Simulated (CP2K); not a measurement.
# C3H7GeO (SMILES [CH2]/C=C\[O][GeH3]), step by step

We compute a geometry optimisation (doublet C3H7GeO, PM6), then energy and forces (singlet C3H7GeO+, PM6), then a structure relaxation (singlet C3H7GeO+, PM6), then energy and forces (doublet C3H7GeO, PM6) of C3H7GeO. 

The results are computed with CP2K 2026.2.

2 further runs of the same task are left out: 2 set aside as unsound or not needed.

## (1) Starting point

The species is C3H7GeO (12 atoms), meant as a doublet with charge 0. As SMILES, `[CH2]/C=C\[O][GeH3]`. The shape comes from GFN2-xTB, which is rough for such elements, and wasn't checked as a minimum. This is one conformer, not always the lowest. The run starts from this shape.

Bond lengths: C1–C2 1.366 Å, C2–C3 1.384 Å, C3–O4 1.355 Å, O4–Ge5 1.757 Å, C1–H6 1.075 Å, C1–H7 1.074 Å, C2–H8 1.082 Å, C3–H9 1.082 Å, Ge5–H10 1.504 Å, Ge5–H11 1.486 Å, Ge5–H12 1.504 Å. Some angles: C1–C2–C3 125.2°, C2–C3–O4 121.1°, C3–O4–Ge5 128.3°, C1–C2–H8 119.2°, C3–C2–H8 115.6°, C2–C1–H6 120.7°, C2–C1–H7 121.4°, C2–C3–H9 120.8°, O4–C3–H9 118.2°, O4–Ge5–H10 109.3°.

## (2) A geometry optimisation at PM6 (run 1)

File mol.inp:

```
&GLOBAL
 PROJECT mol
 RUN_TYPE GEO_OPT
 PRINT_LEVEL LOW
&END GLOBAL
&FORCE_EVAL
 METHOD QS
 &DFT
  MULTIPLICITY 2
  LSD T
  &QS
   METHOD PM6
   EPS_DEFAULT 1.0E-10
   &SE
    &COULOMB
     CUTOFF [angstrom] 50
     RC_RANGE [angstrom] 0
    &END COULOMB
    &EXCHANGE
     CUTOFF [angstrom] 50
     RC_RANGE [angstrom] 0
    &END EXCHANGE
   &END SE
  &END QS
  &POISSON
   PERIODIC NONE
   POISSON_SOLVER ANALYTIC
  &END POISSON
  &SCF
   SCF_GUESS ATOMIC
   EPS_SCF 1.0E-06
   MAX_SCF 100
   ADDED_MOS 2
   &DIAGONALIZATION
    ALGORITHM STANDARD
   &END DIAGONALIZATION
   &MIXING
    METHOD DIRECT_P_MIXING
    ALPHA 0.4
   &END MIXING
  &END SCF
  &PRINT
   &MOMENTS
    PERIODIC F
    REFERENCE COM
    MAX_MOMENT 1
   &END MOMENTS
   &MULLIKEN OFF
   &END MULLIKEN
   &HIRSHFELD OFF
   &END HIRSHFELD
  &END PRINT
 &END DFT
 &SUBSYS
  &CELL
   ABC 17.1 17.4 16.7
   PERIODIC NONE
  &END CELL
  &COORD
   SCALED T
   C    0.46010263   0.61231207   0.60308263
   C    0.41450439   0.55842816   0.56620240
   C    0.44179561   0.50008736   0.51733832
   O    0.51913596   0.49228793   0.50177725
   Ge   0.56584532   0.42168851   0.44366946
   H    0.52252895   0.61200115   0.59556886
   H    0.43500263   0.65617126   0.64030120
   H    0.35179269   0.56003851   0.57484790
   H    0.40177924   0.45952184   0.49025329
   H    0.53418860   0.42434138   0.35969880
   H    0.64820731   0.44805115   0.45102335
   H    0.55077573   0.34382874   0.47957305
  &END COORD
 &END SUBSYS
&END FORCE_EVAL
&MOTION
 &GEO_OPT
  OPTIMIZER BFGS
  MAX_ITER 100
  MAX_FORCE 4.5E-04
  RMS_FORCE 3.0E-04
 &END GEO_OPT
 &PRINT
  &TRAJECTORY
   &EACH
    GEO_OPT 1
   &END EACH
  &END TRAJECTORY
  &FORCES ON
   &EACH
    GEO_OPT 1
   &END EACH
  &END FORCES
  &RESTART OFF
  &END RESTART
  &RESTART_HISTORY OFF
  &END RESTART_HISTORY
 &END PRINT
&END MOTION
```

Command:

```
OMP_NUM_THREADS=1 cp2k.psmp -i mol.inp > mol.out 2>&1
```

Log:

```text
CP2K| version string:                                       CP2K version 2026.2
[...]
 GLOBAL| Method name                                                        CP2K
[...]
 GLOBAL| Run type                                                        GEO_OPT
[...]
                             - Atoms:                                         12
[...]
                             - Spherical basis functions:                     27
[...]
 Number of electrons:                                                         15
[...]
     1 P_Mix/Diag. 0.40E+00    0.0     0.39632695       -23.0702968892 -2.31E+01
[...]
  *** SCF run converged in    21 steps ***
[...]
 ENERGY| Total FORCE_EVAL ( QS ) energy [hartree]            -30.591221415397150
[...]
 OPT| Step number                                                              0
[...]
 OPT| Total energy [hartree]                                      -30.5912214154
[...]
 OPT| Step number                                                              8
[...]
 OPT| Total energy [hartree]                                      -30.5971764541
[...]
    12 DIIS/Diag.  0.97E-07    0.0     0.00000053       -30.5971776161 -5.26E-12
  *** SCF run converged in    12 steps ***
  Core-core repulsion energy [eV]:                           2021.71933937466929
  Core Hamiltonian energy [eV]:                             -1338.00742650196207
  Two-electron integral energy [eV]:                        -3032.60691582438085
  Electronic energy [eV]:                                   -2854.31088441415250
  Total energy [eV]:                                         -832.59154503948332
  Atomic reference energy [eV]:                               832.64404072121533
  Heat of formation [kcal/mol]:                                 1.21057927546503
[...]
 ENERGY| Total FORCE_EVAL ( QS ) energy [hartree]            -30.597177616120362
[...]
```

Wall time 1.1 s (1 thread of Arm Neoverse N1, shared host); peak memory 0.14 GiB.

Step by step:

| step | energy from the first frame kept (eV) | largest force (eV/Å) |
| --- | --- | --- |
| 1 | 0.0000 | 1.3568 |
| 2 | -0.0377 | 0.3294 |
| 3 | -0.0425 | 0.0971 |
| 4 | -0.0442 | 0.0797 |
| 5 | -0.0451 | 0.0902 |
| 6 | -0.0461 | 0.0817 |
| 7 | -0.0466 | 0.0349 |
| 8 | -0.0468 | 0.0221 |
| 9 | -0.0468 | 0.0076 |
| 10 | -0.0468 | 0.0076 |

After the run. Bond lengths: C1–C2 1.368 Å, C2–C3 1.414 Å, C3–O4 1.332 Å, O4–Ge5 1.851 Å, C1–H6 1.079 Å, C1–H7 1.074 Å, C2–H8 1.093 Å, C3–H9 1.078 Å, Ge5–H10 1.514 Å, Ge5–H11 1.514 Å, Ge5–H12 1.514 Å. Some angles: C1–C2–C3 124.3°, C2–C3–O4 117.4°, C3–O4–Ge5 123.9°, C1–C2–H8 120.0°, C3–C2–H8 115.7°, C2–C1–H6 121.7°, C2–C1–H7 122.9°, C2–C3–H9 123.2°, O4–C3–H9 119.4°, O4–Ge5–H10 104.8°.

## (3) The singlet cation: energy and gradient at PM6 (run 2)

File qs.inp:

```
&GLOBAL
  PROJECT_NAME qs
  RUN_TYPE ENERGY_FORCE
  PRINT_LEVEL MEDIUM
&END GLOBAL

&FORCE_EVAL
  METHOD QS
  &DFT
    CHARGE 1
    &QS
      METHOD PM6
      EPS_DEFAULT 1.0E-10
      &SE
        &COULOMB
          CUTOFF [angstrom] 50
          RC_RANGE [angstrom] 0
        &END COULOMB
        &EXCHANGE
          CUTOFF [angstrom] 50
          RC_RANGE [angstrom] 0
        &END EXCHANGE
      &END SE
    &END QS
    ! no periodic images
    &POISSON
      PERIODIC NONE
      POISSON_SOLVER ANALYTIC
    &END POISSON
    &SCF
      SCF_GUESS ATOMIC
      EPS_SCF 1.0E-06
      MAX_SCF 80
      ADDED_MOS 4
      &DIAGONALIZATION
        ALGORITHM STANDARD
      &END DIAGONALIZATION
      &MIXING
        METHOD DIRECT_P_MIXING
        ALPHA 0.4
      &END MIXING
    &END SCF
    ! extra output
    &PRINT
      &MOMENTS
        PERIODIC F
        REFERENCE COM
        MAX_MOMENT 1
      &END MOMENTS
      &MO ON
        ENERGIES T
        OCCUPATION_NUMBERS T
        NDIGITS 6
        &EACH
          QS_SCF 0
        &END EACH
        ADD_LAST NUMERIC
      &END MO
      &HIRSHFELD OFF
      &END HIRSHFELD
    &END PRINT
  &END DFT
  &SUBSYS
    &CELL
      ABC 17.1 17.4 16.7
      PERIODIC NONE
    &END CELL
    &COORD
      SCALED T
      C    0.46031553   0.61076851   0.60245410
      C    0.41366974   0.55731011   0.56605225
      C    0.44166863   0.49772609   0.51613111
      O    0.51854102   0.49401328   0.50392506
      Ge   0.56669149   0.41929862   0.44233823
      H    0.52298570   0.61054322   0.59495302
      H    0.43768137   0.65554511   0.64015117
      H    0.35033980   0.55902466   0.57475231
      H    0.40396915   0.45608678   0.48801386
      H    0.53108851   0.42813293   0.35984883
      H    0.64966020   0.44833040   0.45151171
      H    0.54825348   0.34445489   0.48454063
    &END COORD
  &END SUBSYS
  &PRINT
    &FORCES ON
    &END FORCES
  &END PRINT
&END FORCE_EVAL
```

Command:

```
OMP_NUM_THREADS=1 cp2k.psmp -i qs.inp > qs.out 2>&1
```

Log:

```text
CP2K| version string:                                       CP2K version 2026.2
[...]
 GLOBAL| Method name                                                        CP2K
[...]
 GLOBAL| Run type                                                   ENERGY_FORCE
[...]
                             - Atoms:                                         12
[...]
                             - Spherical basis functions:                     27
[...]
 Number of electrons:                                                         28
[...]
     1 P_Mix/Diag. 0.40E+00    0.0     0.78109600       -22.7404868862 -2.27E+01
[...]
    17 DIIS/Diag.  0.11E-06    0.0     0.00000025       -30.3376241359 -2.79E-12
  *** SCF run converged in    17 steps ***
  Core-core repulsion energy [eV]:                           2021.71952896141579
  Core Hamiltonian energy [eV]:                             -1305.73873064110671
  Two-electron integral energy [eV]:                        -3083.01906795465629
  Electronic energy [eV]:                                   -2847.24826461843486
  Total energy [eV]:                                         -825.52873565701907
  Atomic reference energy [eV]:                               832.64404072121533
  Heat of formation [kcal/mol]:                               164.08284577170465
[...]
 SE_DIPOLE| Moment [Debye]          3.07724473      -1.94653228      -1.81706529
 SE_DIPOLE| Derivative [a.u.]       0.00000000       0.00000000       0.00000000
 ENERGY| Total FORCE_EVAL ( QS ) energy [hartree]            -30.337624135867671
[...]
```

Run time: 0.47 s. Hardware: 1 thread of Arm Neoverse N1, shared host; peak memory 0.14 GiB.

## (4) The singlet cation: a structure relaxation at PM6 (run 3)

File run.inp:

```
&GLOBAL
 PROJECT run
 RUN_TYPE GEO_OPT
 PRINT_LEVEL LOW
&END GLOBAL

&FORCE_EVAL
 METHOD QUICKSTEP
 &DFT
  CHARGE 1
  &QS
   METHOD PM6
   EPS_DEFAULT 1.0E-10
   &SE
    &COULOMB
     CUTOFF [angstrom] 50
     RC_RANGE [angstrom] 0
    &END COULOMB
    &EXCHANGE
     CUTOFF [angstrom] 50
     RC_RANGE [angstrom] 0
    &END EXCHANGE
   &END SE
  &END QS
  &POISSON
   PERIODIC NONE
   POISSON_SOLVER ANALYTIC
  &END POISSON
  &SCF
   SCF_GUESS ATOMIC
   EPS_SCF 1.0E-06
   MAX_SCF 80
   ADDED_MOS 4
   &DIAGONALIZATION
    ALGORITHM STANDARD
   &END DIAGONALIZATION
   &MIXING
    METHOD DIRECT_P_MIXING
    ALPHA 0.4
   &END MIXING
  &END SCF
  &PRINT
   &MOMENTS
    PERIODIC F
    REFERENCE COM
    MAX_MOMENT 1
   &END MOMENTS
   &MULLIKEN OFF
   &END MULLIKEN
   &HIRSHFELD OFF
   &END HIRSHFELD
  &END PRINT
 &END DFT
 &SUBSYS
  &CELL
   ABC 17.1 17.4 16.7
   PERIODIC NONE
  &END CELL
  &COORD
   SCALED T
   C    0.46031553   0.61076851   0.60245410
   C    0.41366974   0.55731011   0.56605225
   C    0.44166863   0.49772609   0.51613111
   O    0.51854102   0.49401328   0.50392506
   Ge   0.56669149   0.41929862   0.44233823
   H    0.52298570   0.61054322   0.59495302
   H    0.43768137   0.65554511   0.64015117
   H    0.35033980   0.55902466   0.57475231
   H    0.40396915   0.45608678   0.48801386
   H    0.53108851   0.42813293   0.35984883
   H    0.64966020   0.44833040   0.45151171
   H    0.54825348   0.34445489   0.48454063
  &END COORD
 &END SUBSYS
&END FORCE_EVAL

&MOTION
 &GEO_OPT
  OPTIMIZER BFGS
  MAX_ITER 100
  MAX_FORCE 4.5E-04
  RMS_FORCE 3.0E-04
 &END GEO_OPT
 &PRINT
  &TRAJECTORY
   &EACH
    GEO_OPT 1
   &END EACH
  &END TRAJECTORY
  &FORCES ON
   &EACH
    GEO_OPT 1
   &END EACH
  &END FORCES
  &RESTART OFF
  &END RESTART
  &RESTART_HISTORY OFF
  &END RESTART_HISTORY
 &END PRINT
&END MOTION
```

Command:

```
OMP_NUM_THREADS=1 cp2k.psmp run.inp > run.out
```

Log:

```text
CP2K| version string:                                       CP2K version 2026.2
[...]
 GLOBAL| Method name                                                        CP2K
[...]
 GLOBAL| Run type                                                        GEO_OPT
[...]
                             - Atoms:                                         12
[...]
                             - Spherical basis functions:                     27
[...]
 Number of electrons:                                                         28
[...]
     1 P_Mix/Diag. 0.40E+00    0.0     0.78109600       -22.7404868862 -2.27E+01
[...]
  *** SCF run converged in    17 steps ***
[...]
 ENERGY| Total FORCE_EVAL ( QS ) energy [hartree]            -30.337624135867671
[...]
 OPT| Step number                                                              0
[...]
 OPT| Total energy [hartree]                                      -30.3376241359
[...]
 OPT| Step number                                                             18
[...]
 OPT| Total energy [hartree]                                      -30.3469420087
[...]
     7 DIIS/Diag.  0.15E-06    0.0     0.00000018       -30.3469423209 -7.66E-12
  *** SCF run converged in     7 steps ***
  Core-core repulsion energy [eV]:                           2012.91936749730917
  Core Hamiltonian energy [eV]:                             -1306.98399532317126
  Two-electron integral energy [eV]:                        -3063.43533708204313
  Electronic energy [eV]:                                   -2838.70166386419260
  Total energy [eV]:                                         -825.78229636688366
  Atomic reference energy [eV]:                               832.64404072121533
  Heat of formation [kcal/mol]:                               158.23559643030700
[...]
 ENERGY| Total FORCE_EVAL ( QS ) energy [hartree]            -30.346942320903686
[...]
```

It took 1.1 s on 1 thread of Arm Neoverse N1, shared host; peak memory 0.14 GiB.

The path in brief:

```
step  energy from the first frame kept (eV)  largest force (eV/Å)
   1                                 0.0000                2.0285
   2                                -0.0616                0.8121
   3                                -0.0734                0.1183
   4                                -0.0760                0.0980
   5                                -0.0786                0.1912
   6                                -0.0806                0.1141
   7                                -0.0823                0.0694
   8                                -0.0832                0.0606
   9                                -0.0838                0.0399
  10                                -0.0843                0.0466
  11                                -0.0849                0.0518
  12                                -0.0853                0.0406
  13                                -0.0856                0.0225
  14                                -0.0860                0.0390
  15                                -0.0863                0.0401
  16                                -0.0866                0.0317
  17                                -0.0867                0.0165
  18                                -0.0867                0.0070
  19                                -0.0867                0.0052
  20                                -0.0867                0.0052
```

After the run. Bond lengths: C1–C2 1.346 Å, C2–C3 1.443 Å, C3–O4 1.257 Å, O4–Ge5 1.938 Å, C1–H6 1.091 Å, C1–H7 1.093 Å, C2–H8 1.104 Å, C3–H9 1.107 Å, Ge5–H10 1.510 Å, Ge5–H11 1.512 Å, Ge5–H12 1.510 Å. Some angles: C1–C2–C3 124.2°, C2–C3–O4 119.9°, C3–O4–Ge5 135.1°, C1–C2–H8 120.7°, C3–C2–H8 115.1°, C2–C1–H6 123.4°, C2–C1–H7 122.4°, C2–C3–H9 120.0°, O4–C3–H9 120.1°, O4–Ge5–H10 100.1°.

## (5) Energy and gradient at PM6 (run 4)

File run.inp:

```
&GLOBAL
   PROJECT run
   RUN_TYPE ENERGY_FORCE
   PRINT_LEVEL MEDIUM
&END GLOBAL

&FORCE_EVAL
   METHOD Quickstep
   &DFT
      CHARGE 0
      MULTIPLICITY 2
      UKS T
      &QS
         METHOD PM6
         EPS_DEFAULT 1.0E-10
         &SE
            &COULOMB
               CUTOFF [angstrom] 50
               RC_RANGE [angstrom] 0
            &END COULOMB
            &EXCHANGE
               CUTOFF [angstrom] 50
               RC_RANGE [angstrom] 0
            &END EXCHANGE
         &END SE
      &END QS
      &POISSON
         PERIODIC NONE
         POISSON_SOLVER ANALYTIC
      &END POISSON
      ! self-consistent field
      &SCF
         SCF_GUESS ATOMIC
         EPS_SCF 1.0E-06
         MAX_SCF 100
         ADDED_MOS 2
         &DIAGONALIZATION
            ALGORITHM STANDARD
         &END DIAGONALIZATION
         &MIXING
            METHOD DIRECT_P_MIXING
            ALPHA 0.4
         &END MIXING
      &END SCF
      &PRINT
         &MOMENTS
            PERIODIC F
            REFERENCE COM
            MAX_MOMENT 1
         &END MOMENTS
         &MO ON
            ENERGIES T
            OCCUPATION_NUMBERS T
            NDIGITS 6
            &EACH
               QS_SCF 0
            &END EACH
            ADD_LAST NUMERIC
         &END MO
         &HIRSHFELD OFF
         &END HIRSHFELD
      &END PRINT
   &END DFT
   &SUBSYS
      &CELL
         ABC [angstrom] 17.1 17.5 16.7
         PERIODIC NONE
      &END CELL
      &COORD
         SCALED T
         C    0.46279269   0.60999340   0.60273287
         C    0.41435164   0.55908591   0.56823539
         C    0.43980275   0.49739009   0.51719311
         O    0.51137977   0.48847483   0.50294737
         Ge   0.57263287   0.41695037   0.44032365
         H    0.52616275   0.60904071   0.59506329
         H    0.44162158   0.65616723   0.64111623
         H    0.35055275   0.56248420   0.57783228
         H    0.39634708   0.45798460   0.49063144
         H    0.53612754   0.42853889   0.35888377
         H    0.64944725   0.45632597   0.45781922
         H    0.55431953   0.34383277   0.48455575
      &END COORD
   &END SUBSYS
   ! extra output
   &PRINT
      &FORCES ON
      &END FORCES
   &END PRINT
&END FORCE_EVAL
```

Command:

```
OMP_NUM_THREADS=1 cp2k.psmp run.inp > run.out
```

Log:

```text
CP2K| version string:                                       CP2K version 2026.2
[...]
 GLOBAL| Method name                                                        CP2K
[...]
 GLOBAL| Run type                                                   ENERGY_FORCE
[...]
                             - Atoms:                                         12
[...]
                             - Spherical basis functions:                     27
[...]
 Number of electrons:                                                         15
[...]
     1 P_Mix/Diag. 0.40E+00    0.0     0.39618878       -23.1198742767 -2.31E+01
[...]
    22 DIIS/Diag.  0.23E-06    0.0     0.00000046       -30.5869236230 -7.94E-12
  *** SCF run converged in    22 steps ***
  Core-core repulsion energy [eV]:                           2012.91949273826799
  Core Hamiltonian energy [eV]:                             -1339.10351121934127
  Two-electron integral energy [eV]:                        -3012.25700242854964
  Electronic energy [eV]:                                   -2845.23201243361609
  Total energy [eV]:                                         -832.31251969534799
  Atomic reference energy [eV]:                               832.64404072121533
  Heat of formation [kcal/mol]:                                 7.64505708001158
[...]
 SE_DIPOLE| Moment [Debye]         -1.78269296       3.19106950       2.57837383
 SE_DIPOLE| Derivative [a.u.]       0.00000000       0.00000000       0.00000000
 ENERGY| Total FORCE_EVAL ( QS ) energy [hartree]            -30.586923622953961
[...]
```

Run time: 0.51 s. Hardware: 1 thread of Arm Neoverse N1, shared host; peak memory 0.14 GiB.

## (6) Summary of results

| quantity | value |
| --- | --- |
| run 1, PM6: total energy at the end | -30.59718 Eh |
| run 1, PM6: dipole moment | 3.58 D |
| run 1, PM6: heat of formation | 1.2 kcal/mol |
| singlet cation, run 2: total energy | -30.33762 Eh |
| singlet cation, run 2: HOMO energy | -15.67 eV |
| singlet cation, run 2: LUMO energy | -6.40 eV |
| singlet cation, run 2: HOMO–LUMO gap | 9.27 eV |
| singlet cation, run 2: heat of formation at this unrelaxed shape | 164.1 kcal/mol |
| singlet cation, run 2: largest force on an atom | 3.669 eV/Å |
| singlet cation, run 3: total energy at the end | -30.34694 Eh |
| singlet cation, run 3: heat of formation | 158.2 kcal/mol |
| run 4, PM6: total energy | -30.58692 Eh |
| run 4, PM6: dipole moment | 4.47 D |
| run 4, PM6: HOMO energy (highest over α and β) | -7.19 eV |
| run 4, PM6: LUMO energy (lowest over α and β) | -0.49 eV |
| run 4, PM6: heat of formation at this unrelaxed shape | 7.6 kcal/mol |
| run 4, PM6: largest force on an atom | 4.240 eV/Å |
| adiabatic ionisation energy (to the singlet cation, no zero-point term) | 6.809 eV |

What this shows: The adiabatic ionisation energy (to the singlet cation, no zero-point term) is 6.81 eV (157 kcal/mol). The largest force (run 4, PM6) is 4.24 eV/Å: the shape isn't a stationary point for this species at this level. The optimisation (run 1, PM6) took 9 steps. The optimisation (singlet cation, run 3) took 19 steps.
